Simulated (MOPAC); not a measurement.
# C4H8B (SMILES B[C](C)C=C) in MOPAC

Aim: energy and forces of C4H8B.

The results are computed with MOPAC 23.2.5.

4 further runs of the same task are left out: 2 that didn't finish, 2 set aside as unsound or not needed.

## Step 1: The molecule

C4H8B: 13 atoms, total charge 0, spin state doublet. SMILES: `B[C](C)C=C`. The shape is that of a GFN2-xTB optimisation. This is one conformer, not always the lowest.

Bond lengths: B1–C2 1.528 Å, C2–C3 1.497 Å, C2–C4 1.416 Å, C4–C5 1.353 Å, B1–H6 1.170 Å, B1–H7 1.172 Å, C3–H8 1.088 Å, C3–H9 1.090 Å, C3–H10 1.094 Å, C4–H11 1.087 Å, C5–H12 1.077 Å, C5–H13 1.074 Å. Some angles: B1–C2–C3 119.3°, B1–C2–C4 125.2°, C3–C2–C4 115.4°, C2–C4–C5 126.5°, C2–B1–H6 122.2°, C2–B1–H7 119.0°, C2–C3–H8 111.1°, C2–C3–H9 112.2°, C2–C3–H10 109.2°, C2–C4–H11 116.5°.

## Step 2: The run

Input file job.mop:

```
PM6-DH+ DOUBLET PL EPS=46.8 ITRY=4 UHF GRADIENTS 1SCF AUX(PRECISION=6) THREADS=1
PM6-DH+ gradient
B[C](C)C=C
B -0.440450 1 0.365990 1 1.555000 1
C 0.086840 1 -0.221170 1 0.246560 1
C 0.905130 1 -1.474120 1 0.282480 1
C -0.108890 1 0.340980 1 -1.037930 1
C -0.780330 1 1.479800 1 -1.323710 1
H -1.144000 1 1.300410 1 1.579630 1
H -0.136300 1 -0.138440 1 2.568440 1
H 0.609900 1 -2.111860 1 1.112730 1
H 0.837970 1 -2.036900 1 -0.648990 1
H 1.956500 1 -1.213550 1 0.435100 1
H 0.332630 1 -0.194570 1 -1.874820 1
H -0.872460 1 1.831840 1 -2.336900 1
H -1.246540 1 2.071600 1 -0.557610 1
```

On the command line:

```sh
$ mopac job.mop
```

job.out:

```text
MOPAC v23.2.5
PM6-DH+ CALCULATION RESULTS

 *  PM6-DH+    - CORRECT DISPERSION AND HYDROGEN BOND TERMS USING PM6-DH+
 *  DOUBLET    - SPIN STATE DEFINED AS A DOUBLET
 *  UHF        - UNRESTRICTED HARTREE-FOCK CALCULATION
 *  EPS=46.8   - USE COSMO IMPLICIT SOLVATION MODEL
 *  1SCF       - DO 1 SCF AND THEN STOP
 *  THREADS=1  - MULTI-THREADING NOT USED
 *  ITRY=      - DO A MAXIMUM OF     4 ITERATIONS FOR SCF
 *  AUX        - OUTPUT AUXILIARY INFORMATION
 *  GRADIENTS  - ALL GRADIENTS TO BE PRINTED
 *  PL         - MONITOR CONVERGENCE IN DENSITY MATRIX
PM6-DH+ DOUBLET PL EPS=46.8 ITRY=4 UHF GRADIENTS 1SCF AUX(PRECISION=6) THREADS=1
 PM6-DH+ gradient
 B[C](C)C=C
   ATOM   CHEMICAL          X               Y               Z
  NUMBER   SYMBOL      (ANGSTROMS)     (ANGSTROMS)     (ANGSTROMS)

     1       B         -0.44045000  *   0.36599000  *   1.55500000  *
     2       C          0.08684000  *  -0.22117000  *   0.24656000  *
     3       C          0.90513000  *  -1.47412000  *   0.28248000  *
[... 9 lines of this table left out ...]
    13       H         -1.24654000  *   2.07160000  *  -0.55761000  *

          CARTESIAN COORDINATES

    NO.       ATOM           X           Y           Z

     1         B         -0.4405      0.3660      1.5550
     2         C          0.0868     -0.2212      0.2466
     3         C          0.9051     -1.4741      0.2825
[... 9 lines of this table left out ...]
    13         H         -1.2465      2.0716     -0.5576

 "Third-Generation Hydrogen-Bonding Corrections for Semiempirical QM Methods and Force Fields"

           Empirical Formula: C4 H8 B  =    13 atoms

      MOLECULAR POINT GROUP   :   C1

 DOUBLET STATE CALCULATION

          UHF CALCULATION, NO. OF ALPHA ELECTRONS =   14
                           NO. OF BETA  ELECTRONS =   13

 ALL CONVERGERS ARE NOW FORCED ON
 SHIFT=10, PULAY ON, CAMP-KING ON
 AND ITERATION COUNTER RESET

 ITERATION   1 PLS= 0.100E+01 0.000E+00 ENERGY     5038.667515 DELTAE 4938.6675152
 ITERATION   2 PLS= 0.194E+00 0.203E+00 ENERGY      212.869848 DELTAE-4825.7976673
 ITERATION   3 PLS= 0.979E-01 0.117E+00 ENERGY       75.423320 DELTAE -137.4465284

          """""""""""""UNABLE TO ACHIEVE SELF-CONSISTENCE

          DELTAE=  -0.1374E+03     DELTAP=   0.4939E-01

 -------------------------------------------------------------------------------
 PM6-DH+ DOUBLET PL EPS=46.8 ITRY=4 UHF GRADIENTS 1SCF AUX(PRECISION=6) THREADS=1
 PM6-DH+ gradient
 B[C](C)C=C

     A FAILURE HAS OCCURRED, TREAT RESULTS WITH CAUTION!!
      ++++----**** FAILED TO ACHIEVE SCF. ****----++++

                              PM6-DH+ CALCULATION

 FOR SOME REASON THE SCF CALCULATION FAILED.

 THE RESULTS WOULD BE MEANINGLESS, SO WILL NOT BE PRINTED.
 TRY TO FIND THE REASON FOR THE FAILURE BY USING 'PL'.

 CHECK YOUR GEOMETRY AND ALSO TRY USING SHIFT OR PULAY.

 CLOSED-SHELL ORGANIC MOLECULES SHOULD HAVE GOOD SCF CONVERGENCE,
 CHECK THEIR TOTAL CHARGE WITH THE 'LEWIS' KEYWORD,
 AND CHECK THEIR PROTONATION WITH THE 'ADD-H' KEYWORD.

   ATOM   CHEMICAL          X               Y               Z
  NUMBER   SYMBOL      (ANGSTROMS)     (ANGSTROMS)     (ANGSTROMS)

     1       B         -0.44045000  *   0.36599000  *   1.55500000  *
     2       C          0.08684000  *  -0.22117000  *   0.24656000  *
     3       C          0.90513000  *  -1.47412000  *   0.28248000  *
[... 9 lines of this table left out ...]
    13       H         -1.24654000  *   2.07160000  *  -0.55761000  *

          THE SCF CALCULATION FAILED.

          UNABLE TO ACHIEVE SELF-CONSISTENCE

 *                                                                            *
 *     Error and normal termination messages reported in this calculation     *
 *                                                                            *
 * THE SCF CALCULATION FAILED.                                                *
 * UNABLE TO ACHIEVE SELF-CONSISTENCE                                         *
 * JOB ENDED NORMALLY                                                         *
 *                                                                            *

 TOTAL JOB TIME:             0.02 SECONDS

 == MOPAC DONE ==
```

Run time: 0.04 s. Hardware: 1 thread of Arm Neoverse N1, shared host.

## Step 3: Diagnosis

The iterations ended before the threshold was met.

The telling line is `THE SCF CALCULATION FAILED.`. What is wrong: the iteration cap is too low for convergence.
